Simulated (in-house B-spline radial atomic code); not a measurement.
# Sg²⁰⁺: excited configurations in jj coupling

How much energy does it take to promote electrons of Sg²⁰⁺ to other shells? Each configuration is solved by itself and compared with the reference.

Method: Dirac-Hartree-Fock, average of configuration, Fermi nucleus, basis-set limit. Code: in-house B-spline radial atomic code version 1.

### 1 What is computed

```
element       : seaborgium (Z = 106)
charge        : +20
electrons     : 86
configuration : 1s2 2s2 2p6 3s2 3p6 3d10 4s2 4p6 4d10 4f14 5s2 5p6 5d10 5f-6 6s2
Hamiltonian   : Dirac-Coulomb
nucleus       : Fermi, rms radius 5.967 fm
```

In configurations, a minus sign after the shell means j = l − 1/2 and a plus sign j = l + 1/2; the count of electrons follows.

The configuration is taken from the isoelectronic series, and need not be the lowest at this charge.

Settings of the run:

```ini
Z = 106
electrons = 86.0
configuration = 1s2 2s2 2p6 3s2 3p6 3d10 4s2 4p6 4d10 4f14 5s2 5p6 5d10 5f-6 6s2
hamiltonian = dirac
method = hf
spin_polarised = False
nucleus = fermi
rms_radius = 5.966643181944908
mass_number = 269
atomic_mass = 269.128495
speed_of_light = 137.035999084
```

This reference run was done before. Its total energy is -40588.163319 hartree, and its levels are (the highest eight at most):

| orbital | occupation | energy (eV) | <r> (bohr) |
| --- | --- | --- | --- |
| 4f7/2 | 8 | -1238.35 | 0.2775 |
| 5s1/2 | 2 | -1058.59 | 0.5035 |
| 5p1/2 | 2 | -961.14 | 0.5154 |
| 5p3/2 | 4 | -803.60 | 0.5867 |
| 5d3/2 | 4 | -661.10 | 0.6183 |
| 5d5/2 | 6 | -625.00 | 0.6394 |
| 6s1/2 | 2 | -474.40 | 0.9384 |
| 5f5/2 | 6 | -456.54 | 0.7086 |

### 2 1s2 2s2 2p6 3s2 3p6 3d10 4s2 4p6 4d10 4f-6 4f+7 5s2 5p6 5d10 5f-2 5f+4 6s2 9s1

The settings differ from step 1 so:

```diff
@@ -2,3 +2,3 @@
 electrons = 86.0
-configuration = 1s2 2s2 2p6 3s2 3p6 3d10 4s2 4p6 4d10 4f14 5s2 5p6 5d10 5f-6 6s2
+configuration = 1s2 2s2 2p6 3s2 3p6 3d10 4s2 4p6 4d10 4f-6 4f+7 5s2 5p6 5d10 5f-2 5f+4 6s2 9s1
 hamiltonian = dirac
```

Main fields of the result record, rounded:

```text
{
  "status": "converged",
  "iterations": 9,
  "energy [hartree]": {"total": -40547.0680349, "kinetic": 54706.6919156, "nuclear": -107789.566427, "coulomb": 13117.112043, "exact_exchange": -581.305566845},
  "breit [hartree]": {"gaunt": 71.37596, "retardation": -7.344224, "frequency_dependence": -1.985388},
  "qed [hartree]": {"self_energy": 65.12134, "uehling": -20.80227, "wichmann_kroll": 1.268486},
  "recoil [hartree]": 0.04283858,
  "total_with_corrections [hartree]": -40439.3912873,
  "orbitals [hartree, bohr; first row names the columns]": [
    ["name", "occ", "eps", "<r>"],
    ["1s1/2", 2.0, -6122.9311, 0.010877],
    ["2s1/2", 2.0, -1235.046, 0.044692],
    ["2p1/2", 2.0, -1197.553, 0.035291],
    ["2p3/2", 4.0, -904.44755, 0.047596],
    ["3s1/2", 2.0, -343.36542, 0.11748],
    ["3p1/2", 2.0, -325.95379, 0.10933],
    ["3p3/2", 4.0, -255.36241, 0.13115],
    ["3d3/2", 4.0, -228.78184, 0.11231],
    ["3d5/2", 6.0, -215.94543, 0.11839],
    ["4s1/2", 2.0, -110.00775, 0.25183],
    ["4p1/2", 2.0, -101.74627, 0.24809],
    ["4p3/2", 4.0, -81.645689, 0.28727],
    ["4d3/2", 4.0, -68.858223, 0.27921],
    ["4d5/2", 6.0, -65.302356, 0.29022],
    ["4f5/2", 6.0, -48.581065, 0.27009],
    ["4f7/2", 7.0, -47.579577, 0.27485],
    ["5s1/2", 2.0, -40.249515, 0.49947],
    ["5p1/2", 2.0, -36.508843, 0.50977],
    ["5p3/2", 4.0, -30.790549, 0.58063],
    ["5d3/2", 4.0, -25.108893, 0.60873],
    ["5d5/2", 6.0, -24.274244, 0.63001],
    ["5f5/2", 2.0, -17.713228, 0.69072],
    ["5f7/2", 4.0, -17.518975, 0.70198],
    ["6s1/2", 2.0, -18.178352, 0.92327],
    ["9s1/2", 1.0, -5.0228149, 3.1589]
  ],
  "sum_r [bohr^k]": {"-1": 1017.391, "1": 30.81215, "2": 26.31067},
  "energy_minus_base [hartree]": 41.0952836,
  "energy_minus_base_with_corrections [hartree]": 41.0919905
}
```

It took 2.2 s on 1 thread, shared host.

energy_minus_base is the energy less that of the reference run.

### 3 Configuration 1s2 2s2 2p6 3s2 3p6 3d10 4s2 4p6 4d10 4f14 5s2 5p6 5d10 5f-4 5f+2 6s2

Settings of the run:

```ini
Z = 106
electrons = 86.0
configuration = 1s2 2s2 2p6 3s2 3p6 3d10 4s2 4p6 4d10 4f14 5s2 5p6 5d10 5f-4 5f+2 6s2
hamiltonian = dirac
method = hf
spin_polarised = False
nucleus = fermi
rms_radius = 5.966643181944908
mass_number = 269
atomic_mass = 269.128495
speed_of_light = 137.035999084
```

From the record:

```text
{
  "status": "converged",
  "iterations": 9,
  "energy [hartree]": {"total": -40587.6336205, "kinetic": 54740.1159966, "nuclear": -108016.756432, "coulomb": 13276.1264233, "exact_exchange": -587.119607928},
  "breit [hartree]": {"gaunt": 71.38048, "retardation": -7.342742, "frequency_dependence": -1.983851},
  "qed [hartree]": {"self_energy": 65.10257, "uehling": -20.79731, "wichmann_kroll": 1.268193},
  "recoil [hartree]": 0.04282091,
  "total_with_corrections [hartree]": -40479.9634627,
  "orbitals [hartree, bohr; first row names the columns]": [
    ["name", "occ", "eps", "<r>"],
    ["1s1/2", 2.0, -6120.7323, 0.010877],
    ["2s1/2", 2.0, -1232.7488, 0.04469],
    ["2p1/2", 2.0, -1195.281, 0.035289],
    ["2p3/2", 4.0, -902.14262, 0.047593],
    ["3s1/2", 2.0, -340.98987, 0.11749],
    ["3p1/2", 2.0, -323.58375, 0.10934],
    ["3p3/2", 4.0, -253.01441, 0.13119],
    ["3d3/2", 4.0, -226.42503, 0.11233],
    ["3d5/2", 6.0, -213.59893, 0.11845],
    ["4s1/2", 2.0, -107.97945, 0.25241],
    ["4p1/2", 2.0, -99.69011, 0.24872],
    ["4p3/2", 4.0, -79.771214, 0.28824],
    ["4d3/2", 4.0, -66.915186, 0.28056],
    ["4d5/2", 6.0, -63.484846, 0.29152],
    ["4f5/2", 6.0, -46.60221, 0.27209],
    ["4f7/2", 8.0, -45.573705, 0.27738],
    ["5s1/2", 2.0, -38.925276, 0.50346],
    ["5p1/2", 2.0, -35.27363, 0.51488],
    ["5p3/2", 4.0, -29.590534, 0.58669],
    ["5d3/2", 4.0, -24.152846, 0.6178],
    ["5d5/2", 6.0, -23.091384, 0.63925],
    ["5f5/2", 4.0, -16.75058, 0.70817],
    ["5f7/2", 2.0, -16.514842, 0.71945],
    ["6s1/2", 2.0, -17.442695, 0.9381]
  ],
  "sum_r [bohr^k]": {"-1": 1019.535, "1": 28.22652, "2": 15.74511},
  "energy_minus_base [hartree]": 0.529698003,
  "energy_minus_base_with_corrections [hartree]": 0.519815098
}
```

Wall time 1.9 s (1 thread, shared host).

### 4 Run with 1s2 2s2 2p6 3s2 3p6 3d10 4s2 4p6 4d10 4f14 5s2 5p6 5d10 5f-3 5f+3 6s2

The settings differ from step 3 so:

```diff
@@ -2,3 +2,3 @@
 electrons = 86.0
-configuration = 1s2 2s2 2p6 3s2 3p6 3d10 4s2 4p6 4d10 4f14 5s2 5p6 5d10 5f-4 5f+2 6s2
+configuration = 1s2 2s2 2p6 3s2 3p6 3d10 4s2 4p6 4d10 4f14 5s2 5p6 5d10 5f-3 5f+3 6s2
 hamiltonian = dirac
```

From the record:

```text
{
  "status": "converged",
  "iterations": 9,
  "energy [hartree]": {"total": -40587.4225814, "kinetic": 54739.6198602, "nuclear": -108014.932122, "coulomb": 13274.5754455, "exact_exchange": -586.685764843},
  "breit [hartree]": {"gaunt": 71.37558, "retardation": -7.342772, "frequency_dependence": -1.98395},
  "qed [hartree]": {"self_energy": 65.10337, "uehling": -20.79737, "wichmann_kroll": 1.268197},
  "recoil [hartree]": 0.0428213,
  "total_with_corrections [hartree]": -40479.7567034,
  "orbitals [hartree, bohr; first row names the columns]": [
    ["name", "occ", "eps", "<r>"],
    ["1s1/2", 2.0, -6120.7501, 0.010877],
    ["2s1/2", 2.0, -1232.7677, 0.04469],
    ["2p1/2", 2.0, -1195.2995, 0.035289],
    ["2p3/2", 4.0, -902.16204, 0.047593],
    ["3s1/2", 2.0, -341.00729, 0.11749],
    ["3p1/2", 2.0, -323.5915, 0.10934],
    ["3p3/2", 4.0, -253.03747, 0.13119],
    ["3d3/2", 4.0, -226.42295, 0.11232],
    ["3d5/2", 6.0, -213.63029, 0.11845],
    ["4s1/2", 2.0, -107.99367, 0.2524],
    ["4p1/2", 2.0, -99.699833, 0.24873],
    ["4p3/2", 4.0, -79.786558, 0.28824],
    ["4d3/2", 4.0, -66.922941, 0.28053],
    ["4d5/2", 6.0, -63.502692, 0.29154],
    ["4f5/2", 6.0, -46.592088, 0.27214],
    ["4f7/2", 8.0, -45.605044, 0.27733],
    ["5s1/2", 2.0, -38.935666, 0.50343],
    ["5p1/2", 2.0, -35.248919, 0.51462],
    ["5p3/2", 4.0, -29.619195, 0.58669],
    ["5d3/2", 4.0, -24.080958, 0.61756],
    ["5d5/2", 6.0, -23.152187, 0.63918],
    ["5f5/2", 3.0, -16.736239, 0.70815],
    ["5f7/2", 3.0, -16.536694, 0.71906],
    ["6s1/2", 2.0, -17.446619, 0.93794]
  ],
  "sum_r [bohr^k]": {"-1": 1019.517, "1": 28.2342, "2": 15.75771},
  "energy_minus_base [hartree]": 0.740737143,
  "energy_minus_base_with_corrections [hartree]": 0.726574376
}
```

It took 1.9 s on 1 thread, shared host.

### 5 The excitation energies

| net move | configuration | energy above the reference (eV) | with Breit, QED, recoil (eV) | largest <r> (bohr) |
| --- | --- | --- | --- | --- |
| 2×5f5/2 → 2×5f7/2 | 1s2 2s2 2p6 3s2 3p6 3d10 4s2 4p6 4d10 4f14 5s2 5p6 5d10 5f-4 5f+2 6s2 | 14.414 | 14.145 | 0.938 |
| 3×5f5/2 → 3×5f7/2 | 1s2 2s2 2p6 3s2 3p6 3d10 4s2 4p6 4d10 4f14 5s2 5p6 5d10 5f-3 5f+3 6s2 | 20.156 | 19.771 | 0.938 |
| 4f7/2, 4×5f5/2 → 4×5f7/2, 9s | 1s2 2s2 2p6 3s2 3p6 3d10 4s2 4p6 4d10 4f-6 4f+7 5s2 5p6 5d10 5f-2 5f+4 6s2 9s1 | 1118.26 | 1118.17 | 3.16 |

What this shows: The energies run from 14.414 eV (2×5f5/2 → 2×5f7/2) to 1118.26 eV (4f7/2, 4×5f5/2 → 4×5f7/2, 9s). 1 of them lies more than 2 % above the ionisation threshold that Koopmans' theorem gives (456.54 eV), where such states can decay by emitting an electron. Two partly filled shells share a symmetry and can mix in the average, which may lower the energy, for: 4f7/2, 4×5f5/2 → 4×5f7/2, 9s. These are averages over configurations, without correlation, not spectroscopic levels.
